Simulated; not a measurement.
# YMgC2N2: a trial structure relaxed, part 2 of 3

The task: take a trial cell of YMgC2N2 to zero force and stress.

DFT PBE, scalar-relativistic, plane waves, PAW.

### 4 A loose first relaxation

File input.yaml:

```yaml
crystal:
  lattice:
    - [4.06815167, 0.0, 0.0]
    - [2.00584635, 3.79502855, 0.0]
    - [1.84738815, 0.1934434, 9.94808032]
  atoms:
    - { symbol: "Y", position: [0.5, 0.5, 0.5] }
    - { symbol: Mg, position: [0.0, 0.0, 0.0] }
    - { symbol: C, position: [0.81529851, 0.18470149, 0.18470149] }
    - { symbol: C, position: [0.18470149, 0.81529851, 0.81529851] }
    - { symbol: "N", position: [0.70615672, 0.29384328, 0.29384328] }
    - { symbol: "N", position: [0.29384328, 0.70615672, 0.70615672] }
basis:
  ecutwfc: 420
kpoints:
  mp_grid: { grid: [6, 4, 2] }
hamiltonian:
  xc: pbe
scf:
  occupations: { method: gaussian, width: 0.1 }
  lower_state_search: "off"
output:
  forces: true
  stress: true
  eigenvalues: true
relax:
  adjacent_minimum: "off"
  f_tol: 0.04
  max_steps: 70
  cell: { stress_tol: 0.4 }
```

The run is started by

```console
$ dft run input.yaml --threads 1 --pin off --max-ram 2560MiB --backend cpu --events-out ev --progress --plain --runs-dir out
```

The program printed:

```text
Warning: RAYON_NUM_THREADS=1 ignored (pool sized by the plan → 1); use --threads N
Engine: dft, x86_64-unknown-linux-gnu
Pseudopotentials: kind: paw
Pseudopotential: Y, paw, valence charge 11, recommended cutoff 420 eV (normal), Y.paw
Pseudopotential: Mg, paw, valence charge 10, recommended cutoff 420 eV (normal), Mg.paw
Pseudopotential: C, paw, valence charge 4, recommended cutoff 420 eV (normal), C.paw
Pseudopotential: N, paw, valence charge 5, recommended cutoff 420 eV (normal), N.paw
Functional definition: PBE
  parameter kappa = 0.804
  parameter beta = 0.06672455060314922
  exchange = pbe_x(kappa = kappa, mu = beta*pi^2/3)
  correlation = pbe_c(beta = beta)
Crystal: 6 atoms, lattice volume = 153.586 Å³
Basis set: ecut = 420 eV, 2985 PW (Γ), exchange–correlation on 60×60×144 points (8 copies of the dense FFT grid, shifted against one another)
Bands: 26, of which v1, the nominal top of the filled ones, is band 20 counted from 1 (19 counted from 0)
Symmetry: 2 space group operations
Space group: P-1 (ITA 2), of the structure as read, at distance tolerance 5.4e-5 Å
k-points: 28 of 48
Non-local potential: Y, projectors of the file, l = 0: 3, l = 1: 2, l = 2: 2, l = 3: 1
Non-local potential: Mg, projectors of the file, l = 0: 3, l = 1: 2, l = 2: 1
Non-local potential: C, projectors of the file, l = 0: 2, l = 1: 2, l = 2: 1
Non-local potential: N, projectors of the file, l = 0: 2, l = 1: 2, l = 2: 1
PAW form: soft (Blöchl's): semilocal exchange-correlation on the pseudo side does not see the compensation charge
PAW one-centre angular grid: Y, 590 points (default); XC on 64 Gauss nodes
PAW one-centre angular grid: Mg, 110 points (default); XC on 64 Gauss nodes
PAW one-centre angular grid: C, 110 points (default); XC on 64 Gauss nodes
PAW one-centre angular grid: N, 110 points (default); XC on 64 Gauss nodes
Initial density: superposition of atomic densities (neutral atoms: chi_scale 0, normalization atom), corrected by the library's trained network
Initial wavefunctions: pseudopotential atomic-orbital guess
Functional: x = pbe(κ = 0.804, μ = 0.2195149727645171), c = pbe(β = 0.06672455060314922)
SCF iter   1: F=—  HF=-7040.269282 eV  |F-HF|=—  |Δ(HF+E_count)|=         —  Δρ=8.69e-3  dr2=1.33e0  ethr=1.77e-3  ⟨swp⟩=6.0  Hψ=3492  notcnv=0
preconditioner: auto → LDOS  [metal: Δε(μ)=0.015 eV  Ē_g=6.913 eV  σ=0.100 eV  W_gap=0.09  n_scr=32 (ndim 8)  ℏωp=13.1 eV  f_vac=0.072  D(μ)=4.05/eV (n_scr^D=32)  β→1.0]
SCF iter   2: F=—  HF=-7040.175610 eV  |F-HF|=—  |Δ(HF+E_count)|=   9.37e-2  Δρ=4.12e-3  dr2=1.87e-1  ethr=1.77e-3  ⟨swp⟩=2.0  Hψ=1033  notcnv=0  defer=34
SCF iter   3: F=—  HF=-7040.158712 eV  |F-HF|=—  |Δ(HF+E_count)|=   1.69e-2  Δρ=1.82e-3  dr2=2.57e-2  ethr=4.79e-4  ⟨swp⟩=2.0  Hψ=803  notcnv=0  defer=45
SCF iter   4: F=—  HF=-7040.157634 eV  |F-HF|=—  |Δ(HF+E_count)|=   1.08e-3  Δρ=7.27e-4  dr2=2.07e-3  ethr=6.58e-5  ⟨swp⟩=2.2  Hψ=908  notcnv=0  defer=45
SCF iter   5: F=—  HF=-7040.157720 eV  |F-HF|=—  |Δ(HF+E_count)|=   8.66e-5  Δρ=2.94e-4  dr2=1.54e-4  ethr=5.30e-6  ⟨swp⟩=2.2  Hψ=1049  notcnv=0  defer=45
SCF iter   6: F=—  HF=-7040.157744 eV  |F-HF|=—  |Δ(HF+E_count)|=   2.35e-5  Δρ=1.78e-4  dr2=5.26e-5  ethr=3.95e-7  ⟨swp⟩=2.0  Hψ=1005  notcnv=0  defer=45
SCF iter   7: F=—  HF=-7040.157755 eV  |F-HF|=—  |Δ(HF+E_count)|=   1.14e-5  Δρ=3.15e-5  dr2=1.85e-6  ethr=1.35e-7  ⟨swp⟩=2.0  Hψ=1008  notcnv=0  defer=45
SCF iter   8: F=—  HF=-7040.157755 eV  |F-HF|=—  |Δ(HF+E_count)|=   3.58e-7  Δρ=8.97e-6  dr2=2.00e-7  ethr=4.74e-9  ⟨swp⟩=2.6  Hψ=1180  notcnv=0  defer=45
SCF iter   9: F=-7040.157756 eV  HF=-7040.157756 eV  |F-HF|=3.81e-10  |Δ(HF+E_count)|=   5.92e-8  Δρ=2.67e-6  dr2=1.39e-8  ethr=2.56e-10  ⟨swp⟩=10.1  Hψ=3044  notcnv=0
SCF 1 converged in 9 iterations: F = -7040.157756 eV  dr2 = 1.39e-8
relax step   1: F+E_penalty+E_count = -7040.15775556 eV  Δ(F+E_penalty+E_count) = +0.000e0 eV  max|allowed force component| = 6.751e-1 eV/Å  Δτ_max = 0.0000 Å  P = +2.660 GPa  Ω = 153.586 Å³  (9 SCF iters, dr2 threshold 1.00e-7 eV, accepted)
[... from here on, the SCF cycles and remarks between the steps are left out ...]
relax step   2: F+E_penalty+E_count = -7040.65859305 eV  Δ(F+E_penalty+E_count) = -5.008e-1 eV  max|allowed force component| = 5.881e-1 eV/Å  Δτ_max = 0.0358 Å  P = -1.046 GPa  Ω = 145.133 Å³  energy of the carried Pulay correction = +1.010e-2 eV  (7 SCF iters, dr2 threshold 6.00e-7 eV, accepted)
relax step   3: F+E_penalty+E_count = -7040.89180108 eV  Δ(F+E_penalty+E_count) = -2.332e-1 eV  max|allowed force component| = 3.445e-1 eV/Å  Δτ_max = 0.0316 Å  P = -1.164 GPa  Ω = 134.914 Å³  energy of the carried Pulay correction = +2.311e-2 eV  (8 SCF iters, dr2 threshold 6.00e-7 eV, accepted)
relax step   4: F+E_penalty+E_count = -7041.00385806 eV  Δ(F+E_penalty+E_count) = -1.121e-1 eV  max|allowed force component| = 1.829e-1 eV/Å  Δτ_max = 0.0168 Å  P = -0.689 GPa  Ω = 125.828 Å³  energy of the carried Pulay correction = +3.548e-2 eV  (8 SCF iters, dr2 threshold 6.00e-7 eV, accepted)
relax step   5: F+E_penalty+E_count = -7041.04197353 eV  Δ(F+E_penalty+E_count) = -3.812e-2 eV  max|allowed force component| = 1.171e-1 eV/Å  Δτ_max = 0.0448 Å  P = -0.038 GPa  Ω = 118.678 Å³  energy of the carried Pulay correction = +4.579e-2 eV  (8 SCF iters, dr2 threshold 6.00e-7 eV, accepted)
relax step   6: F+E_penalty+E_count = -7041.07840066 eV  Δ(F+E_penalty+E_count) = -3.643e-2 eV  max|allowed force component| = 2.962e-1 eV/Å  Δτ_max = 0.0759 Å  P = +0.230 GPa  Ω = 115.666 Å³  energy of the carried Pulay correction = +5.030e-2 eV  (7 SCF iters, dr2 threshold 6.00e-7 eV, accepted)
relax step   7: F+E_penalty+E_count = -7041.15881064 eV  Δ(F+E_penalty+E_count) = -8.041e-2 eV  max|allowed force component| = 4.919e-1 eV/Å  Δτ_max = 0.1106 Å  P = +0.370 GPa  Ω = 110.509 Å³  energy of the carried Pulay correction = +5.826e-2 eV  (8 SCF iters, dr2 threshold 6.00e-7 eV, accepted)
relax step   8: F+E_penalty+E_count = -7041.31805680 eV  Δ(F+E_penalty+E_count) = -1.592e-1 eV  max|allowed force component| = 8.214e-1 eV/Å  Δτ_max = 0.1243 Å  P = +0.382 GPa  Ω = 104.912 Å³  energy of the carried Pulay correction = +6.726e-2 eV  (8 SCF iters, dr2 threshold 6.00e-7 eV, accepted)
relax step   9: F+E_penalty+E_count = -7041.53252126 eV  Δ(F+E_penalty+E_count) = -2.145e-1 eV  max|allowed force component| = 1.131e0 eV/Å  Δτ_max = 0.1125 Å  P = +0.558 GPa  Ω = 99.218 Å³  energy of the carried Pulay correction = +7.683e-2 eV  (7 SCF iters, dr2 threshold 6.00e-7 eV, accepted)
relax step  10: F+E_penalty+E_count = -7041.79679802 eV  Δ(F+E_penalty+E_count) = -2.643e-1 eV  max|allowed force component| = 1.030e0 eV/Å  Δτ_max = 0.1119 Å  P = +0.544 GPa  Ω = 93.592 Å³  energy of the carried Pulay correction = +8.670e-2 eV  (7 SCF iters, dr2 threshold 6.00e-7 eV, accepted)
relax step  11: F+E_penalty+E_count = -7042.15314702 eV  Δ(F+E_penalty+E_count) = -3.563e-1 eV  max|allowed force component| = 3.997e-1 eV/Å  Δτ_max = 0.0909 Å  P = -0.579 GPa  Ω = 89.883 Å³  energy of the carried Pulay correction = +9.345e-2 eV  (7 SCF iters, dr2 threshold 6.00e-7 eV, accepted)
relax step  12: F+E_penalty+E_count = -7042.47308525 eV  Δ(F+E_penalty+E_count) = -3.199e-1 eV  max|allowed force component| = 6.820e-1 eV/Å  Δτ_max = 0.0916 Å  P = +1.229 GPa  Ω = 85.564 Å³  energy of the carried Pulay correction = +1.016e-1 eV  (7 SCF iters, dr2 threshold 6.00e-7 eV, accepted)
relax step  13: F+E_penalty+E_count = -7042.67584929 eV  Δ(F+E_penalty+E_count) = -2.028e-1 eV  max|allowed force component| = 9.032e-1 eV/Å  Δτ_max = 0.1044 Å  P = -0.777 GPa  Ω = 83.906 Å³  energy of the carried Pulay correction = +1.048e-1 eV  (7 SCF iters, dr2 threshold 6.00e-7 eV, accepted)
relax step  14: F+E_penalty+E_count = -7042.75815568 eV  Δ(F+E_penalty+E_count) = -8.231e-2 eV  max|allowed force component| = 6.497e-1 eV/Å  Δτ_max = 0.0627 Å  P = +1.496 GPa  Ω = 79.751 Å³  energy of the carried Pulay correction = +1.130e-1 eV  (7 SCF iters, dr2 threshold 6.00e-7 eV, accepted)
relax step  15: F+E_penalty+E_count = -7042.83922676 eV  Δ(F+E_penalty+E_count) = -8.107e-2 eV  max|allowed force component| = 2.530e-1 eV/Å  Δτ_max = 0.1936 Å  P = -2.397 GPa  Ω = 80.356 Å³  energy of the carried Pulay correction = +1.117e-1 eV  (7 SCF iters, dr2 threshold 6.00e-7 eV, accepted)
relax step  16: F+E_penalty+E_count = -7042.90185645 eV  Δ(F+E_penalty+E_count) = -6.263e-2 eV  max|allowed force component| = 3.261e-1 eV/Å  Δτ_max = 0.1755 Å  P = +0.161 GPa  Ω = 77.314 Å³  energy of the carried Pulay correction = +1.179e-1 eV  (7 SCF iters, dr2 threshold 6.00e-7 eV, accepted)
relax step  17: F+E_penalty+E_count = -7042.91972839 eV  Δ(F+E_penalty+E_count) = -1.787e-2 eV  max|allowed force component| = 4.114e-2 eV/Å  Δτ_max = 0.0543 Å  P = +0.182 GPa  Ω = 77.374 Å³  energy of the carried Pulay correction = +1.178e-1 eV  (6 SCF iters, dr2 threshold 6.00e-7 eV, accepted)
relax step  18: F+E_penalty+E_count = -7042.91821128 eV  Δ(F+E_penalty+E_count) = +1.517e-3 eV  max|allowed force component| = 1.032e-1 eV/Å  Δτ_max = 0.0328 Å  P = +0.702 GPa  Ω = 76.093 Å³  energy of the carried Pulay correction = +1.204e-1 eV  (6 SCF iters, dr2 threshold 6.00e-7 eV, rejected (line search))
relax step  19: F+E_penalty+E_count = -7042.92200484 eV  Δ(F+E_penalty+E_count) = -2.276e-3 eV  max|allowed force component| = 6.111e-2 eV/Å  Δτ_max = 0.0248 Å  P = +0.044 GPa  Ω = 77.343 Å³  energy of the carried Pulay correction = +1.178e-1 eV  (7 SCF iters, accepted)
relax step  20: F+E_penalty+E_count = -7042.91992340 eV  Δ(F+E_penalty+E_count) = +2.081e-3 eV  max|allowed force component| = 3.346e-1 eV/Å  Δτ_max = 0.0282 Å  P = -0.611 GPa  Ω = 77.320 Å³  energy of the carried Pulay correction = +1.179e-1 eV  (6 SCF iters, dr2 threshold 2.33e-7 eV, rejected (line search))
relax step  21: F+E_penalty+E_count = -7042.92274422 eV  Δ(F+E_penalty+E_count) = -7.394e-4 eV  max|allowed force component| = 8.079e-3 eV/Å  Δτ_max = 0.0071 Å  P = -0.033 GPa  Ω = 77.256 Å³  energy of the carried Pulay correction = +1.180e-1 eV  (6 SCF iters, accepted)
relax step  22: F+E_penalty+E_count = -7042.94066003 eV  Δ(F+E_penalty+E_count) = -1.792e-2 eV  max|allowed force component| = 4.414e-2 eV/Å  Δτ_max = 0.0000 Å  P = +0.133 GPa  Ω = 77.256 Å³  stress off target by 9.69e-1 GPa  SCF on the basis re-selected at this cell (its energy is not comparable with the rows above)  (6 SCF iters)
relax step  23: F+E_penalty+E_count = -7042.94350493 eV  Δ(F+E_penalty+E_count) = -2.845e-3 eV  max|allowed force component| = 2.670e-2 eV/Å  Δτ_max = 0.0500 Å  P = +0.139 GPa  Ω = 77.181 Å³  energy of the carried Pulay correction = +3.373e-4 eV  (6 SCF iters, dr2 threshold 6.00e-7 eV, accepted)
relax step  24: F+E_penalty+E_count = -7042.94322294 eV  Δ(F+E_penalty+E_count) = +2.820e-4 eV  max|allowed force component| = 2.672e-2 eV/Å  Δτ_max = 0.0000 Å  P = +0.133 GPa  Ω = 77.181 Å³  stress off target by 3.49e-1 GPa  SCF on the basis re-selected at this cell (its energy is not comparable with the rows above)  (6 SCF iters)
basis re-selected at this cell: Δ(F+E_penalty+E_count) = +2.820e-4 eV, ΔP = -0.006 GPa vs the last step (what re-selecting the basis moved, of the pressure what is left beyond the Pulay correction that the steps carried, after the strain that the cell walked since its last selection, with what the two solves' SCF thresholds leave and, on support functions, any second-order correction that the steps lacked; it is no measure of the basis error at this ecutwfc). This SCF's stress stands 3.49e-1 GPa from its target on what of the cell is left free (relax.cell.stress_tol is 4.00e-1 GPa) and its largest allowed force component is 2.67e-2 eV/Å (relax.f_tol is 4.00e-2 eV/Å): within both
SCF converged after 6 iterations
Free energy (F): -7042.943223 eV
Harris-Foulkes:  -7042.943223 eV  (|F-HF|=9.09e-12)
Internal energy: -7042.934705 eV  (E = F + TS)
E sigma→0 (E₀):  -7042.938964 eV
Entropy (-TS):   -0.008518 eV (-1.420 meV/atom)
Fermi energy:    9.801499 eV
--- Per-component energies (eV) ---
  E_band       = -444.399151
  E_kinetic    = 817.320779
  E_local      = -2720.724833  (includes V_loc(G=0)·N_el)
  E_nonlocal   = 293.450448
  E_hartree    = 902.604874
  E_xc         = -417.396972
  E_vxc        = -506.543994  (∫ρ·V_xc dr)
  E_paw        = -3570.558324  (= ΣΔE_a)
  E_vpaw       = -133.111515  (= ΣTr[D̂ρ^β])
  E_aug_tail   = 0.000195  (compensation charges beyond the density's cutoff)
  E_ewald      = -2347.630872
  E_smearing   = -0.008518  (= −TS)
  E_closure    = 0.000000  (closes the sum)
  Σ components = -7042.943223   (vs F -7042.943223, Δ=0.00e0)
--- Forces (eV/Å), atoms counted from 1 ---
  atom   1  Y      0.00000000     0.00000000     0.00000000
  atom   2  Mg     0.00000000     0.00000000     0.00000000
  atom   3  C      0.02672262    -0.00205322     0.01208563
  atom   4  C     -0.02672262     0.00205322    -0.01208563
  atom   5  N     -0.01213572    -0.00665266    -0.02331095
  atom   6  N      0.01213572     0.00665266     0.02331095
  max |Σ_I F_I| component: 0.00e0 eV/Å
--- Stress (GPa, compression-positive) ---
        0.086106      -0.144169       0.096909
       -0.144169       0.055191       0.161793
        0.096910       0.161793       0.258519
  P = ⅓ Tr σ = 0.1333 GPa (1.333 kbar)
--- Band table (eV; the first three rows and the last of 28) ---
  k-point 0: bands = ["-67.0354", "-33.8323", "-33.7964", "-33.7393", "-33.0139", "-13.5005", "-12.9265", "-12.8544", "-9.8136", "-9.0606", "-0.4243", "1.7920", "2.1252", "3.6872", "3.7505", "4.4159", "4.6537", "5.2888", "8.6519", "9.7321", "10.2890", "11.5094", "11.9363", "12.7875", "13.8336", "14.1112"]
[... 3 lines left out ...]
--- Relaxed structure (22 steps of the walk, 20 accepted, 2 SCFs on fresh bases) ---
  F+E_penalty+E_count = -7042.94322294 eV   max|allowed force component| = 2.672e-2 eV/Å   (the final SCF, on the basis selected at the relaxed cell)
  cell:  # Å, volume = 77.1815 Å³
    - [3.482624071698507, 0.022853858668151376, 0.033070644506581856]
    - [1.738465131699942, 2.994622459157582, 1.2278034678925038]
    - [1.6634504673888184, 3.3382018433189335, 8.795653999746275]
  atoms:
    - { symbol: Y, position: [0.5000000000000001, 0.5, 0.5] }
    - { symbol: Mg, position: [0.0, 0.0, 0.0] }
    - { symbol: C, position: [0.7744033404910275, 0.24159582633121796, 0.18950334844239963] }
    - { symbol: C, position: [0.22559665950897284, 0.7584041736687817, 0.8104966515576004] }
    - { symbol: N, position: [0.7166139645061662, 0.23557093001770746, 0.3253318738851776] }
    - { symbol: N, position: [0.28338603549383357, 0.7644290699822924, 0.6746681261148223] }
```

Wall time 51 s (1 thread of AMD EPYC 9R45 (Zen 5), shared host); peak memory 0.5 GiB.

Step by step:

```csv
step,energy from step 1 (eV/cell),largest force component (eV/Å),pressure (GPa),volume (Å³)
1,0.0000,0.6751,2.66,153.59
2,-0.5008,0.5881,-1.05,145.13
3,-0.7340,0.3445,-1.16,134.91
4,-0.8461,0.1829,-0.69,125.83
5,-0.8842,0.1171,-0.04,118.68
6,-0.9206,0.2962,0.23,115.67
7,-1.0011,0.4919,0.37,110.51
8,-1.1603,0.8214,0.38,104.91
9,-1.3748,1.1313,0.56,99.22
10,-1.6390,1.0304,0.54,93.59
11,-1.9954,0.3997,-0.58,89.88
12,-2.3153,0.6820,1.23,85.56
13,-2.5181,0.9032,-0.78,83.91
14,-2.6004,0.6497,1.50,79.75
15,-2.6815,0.2530,-2.40,80.36
16,-2.7441,0.3261,0.16,77.31
17,-2.7620,0.0411,0.18,77.37
18,-2.7605,0.1032,0.70,76.09
19,-2.7642,0.0611,0.04,77.34
20,-2.7622,0.3346,-0.61,77.32
21,-2.7650,0.0081,-0.03,77.26
22,-2.7829,0.0441,0.13,77.26
23,-2.7857,0.0267,0.14,77.18
24,-2.7855,0.0267,0.13,77.18
```

Step 1 is the start. Steps 22, 24 each repeat the geometry before them on a plane-wave basis chosen anew, so the energy can jump there without any move. Steps 18, 20 were tried and not accepted.

|  | before | after | change |
| --- | --- | --- | --- |
| a (Å) | 4.068 | 3.483 | -14.4 % |
| b (Å) | 4.293 | 3.674 | -14.4 % |
| c (Å) | 10.120 | 9.554 | -5.6 % |
| α (°) | 84.13 | 47.56 | -43.5 % |
| β (°) | 79.48 | 79.33 | -0.2 % |
| γ (°) | 62.14 | 61.20 | -1.5 % |
| volume (Å³/atom) | 25.60 | 12.86 | -49.7 % |
| shortest distance (Å) | 1.170 | 1.262 | +7.9 % |
| space group (0.01 Å) | P-1 | P-1 | same |

The run keeps the 2 symmetry operations of the start, so it could not have lowered the symmetry.

### 5 Another rough relaxation

The end of the coarse run is made exact in the group found at a tolerance of 0.06 Å and reduced to its primitive cell.

File input.yaml:

```yaml
crystal:
  lattice:
    - [3.4828560681, 0.0, 0.0]
    - [1.713198257, 3.2196020366, 0.0]
    - [1.7123018472, 0.0540245795, 6.8829611524]
  atoms:
    - { symbol: "Y", position: [0.5, 0.5, 0.5] }
    - { symbol: Mg, position: [0.0, 0.0, 0.0] }
    - { symbol: C, position: [0.7944974847, 0.6206025232, 0.8104966516] }
    - { symbol: C, position: [0.2055025153, 0.3793974768, 0.1895033484] }
    - { symbol: "N", position: [0.7224832316, 0.8862346778, 0.6746681261] }
    - { symbol: "N", position: [0.2775167684, 0.1137653222, 0.3253318739] }
basis:
  ecutwfc: 420
kpoints:
  mp_grid: { grid: [6, 6, 4] }
hamiltonian:
  xc: pbe
scf:
  occupations: { method: gaussian, width: 0.1 }
  lower_state_search: "off"
output:
  forces: true
  stress: true
  eigenvalues: true
relax:
  adjacent_minimum: "off"
  f_tol: 0.04
  max_steps: 70
  cell: { stress_tol: 0.4 }
```

The run is started by

```console
$ dft run input.yaml --threads 1 --pin off --max-ram 2560MiB --backend cpu --events-out ev --progress --plain --runs-dir out
```

The program printed, cut to the lines that bear on the results:

```text
[...]
relax step   5: F+E_penalty+E_count = -7042.92496641 eV  Δ(F+E_penalty+E_count) = -1.012e-3 eV  max|allowed force component| = 1.697e-2 eV/Å  Δτ_max = 0.0000 Å  P = +0.061 GPa  Ω = 77.527 Å³  stress off target by 2.35e-1 GPa  SCF on the basis re-selected at this cell (its energy is not [...]
SCF converged after 6 iterations
Free energy (F): -7042.924966 eV
[...]
E sigma→0 (E₀):  -7042.920328 eV
[...]
  atoms:
    - { symbol: Y, position: [0.4999999999999998, 0.5, 0.5] }
    - { symbol: Mg, position: [0.0, 0.0, 0.0] }
    - { symbol: C, position: [0.7769775560232632, 0.6307923147947466, 0.8108573444165265] }
    - { symbol: C, position: [0.22302244397673643, 0.36920768520525316, 0.18914265558347348] }
    - { symbol: N, position: [0.7179681630777148, 0.8884319689889418, 0.6739879428188591] }
    - { symbol: N, position: [0.28203183692228495, 0.11156803101105806, 0.3260120571811407] }
```

Wall time 13 s (1 thread of AMD EPYC 9R45 (Zen 5), shared host); peak memory 0.48 GiB.

### 6 Spin check on a coarse mesh

File input.yaml:

```yaml
crystal:
  lattice:
    - [3.2279946062, -1.7200033233, 0.0]
    - [3.2279946062, 1.7200033233, 0.0]
    - [-3.1721820844, 0.0, 6.981703909]
  atoms:
    - { symbol: "Y", position: [0.5, 0.5, 0.5] }
    - { symbol: Mg, position: [0.0, 0.0, 0.0] }
    - { symbol: C, position: [0.2208248296, 0.2208248296, 0.8108573444], spin: 1.0 }
    - { symbol: C, position: [0.7791751704, 0.7791751704, 0.1891426556], spin: 1.0 }
    - { symbol: "N", position: [0.2812099559, 0.2812099559, 0.6739879428], spin: 1.0 }
    - { symbol: "N", position: [0.7187900441, 0.7187900441, 0.3260120572], spin: 1.0 }
basis:
  ecutwfc: 420
kpoints:
  mp_grid: { grid: [6, 6, 4] }
hamiltonian:
  xc: pbe
scf:
  occupations: { method: gaussian, width: 0.1 }
  lower_state_search: "off"
output:
  forces: true
  stress: true
  eigenvalues: true
  populations: true
magnetization:
  spin_polarized: true
```

The run is started by

```console
$ dft run input.yaml --threads 1 --pin off --max-ram 2560MiB --backend cpu --events-out ev --progress --plain --runs-dir out
```

The program printed, cut to the lines that bear on the results:

```text
[...]
SCF converged after 16 iterations
Magnetization: -0.0000 μB (19.5000 up, 19.5000 down)
Absolute magnetization: 0.0000 μB (∫|ρ↑−ρ↓|, with the PAW one-centre terms)
Spin contamination: 0.0000 ħ² per cell (⟨S²⟩ above its minimum at these occupations)
[...]
        0.000000       0.034717       0.000000
       -0.153159       0.000000       0.230578
  P = ⅓ Tr σ = 0.0783 GPa (0.783 kbar)
--- Band table (eV; the first three rows and the last of 94) ---
[...]
--- Löwdin populations: 6 sites ---
  site symbol       q [e]    m [muB]
     0      Y     10.3396     0.0000
     1     Mg      8.5549    -0.0000
     2      C      4.5957    -0.0000
     3      C      4.5957    -0.0000
     4      N      5.3344    -0.0000
     5      N      5.3344    -0.0000
  spilling = 0.006289 (of n_electrons = 39.000000)
```

Run time: 6.1 s. Hardware: 1 thread of AMD EPYC 9R45 (Zen 5), shared host; peak memory 0.48 GiB.

By site:

| atom | Löwdin electrons |
| --- | --- |
| Y1 | 10.34 |
| Mg2 | 8.55 |
| C3 | 4.60 |
| C4 | 4.60 |
| N5 | 5.33 |
| N6 | 5.33 |

The Löwdin counts miss 0.25 of the 39 electrons, which the atomic orbitals do not span, so they are no charges.

The same cell is solved with trial moments on C and N. The largest site moment that stays is 0.00 μB and the cell's total 0.00 μB. The workflow keeps spin only above 0.25 μB on a site, so the next run goes without spin.

(Part 2 of 3 ends here.)
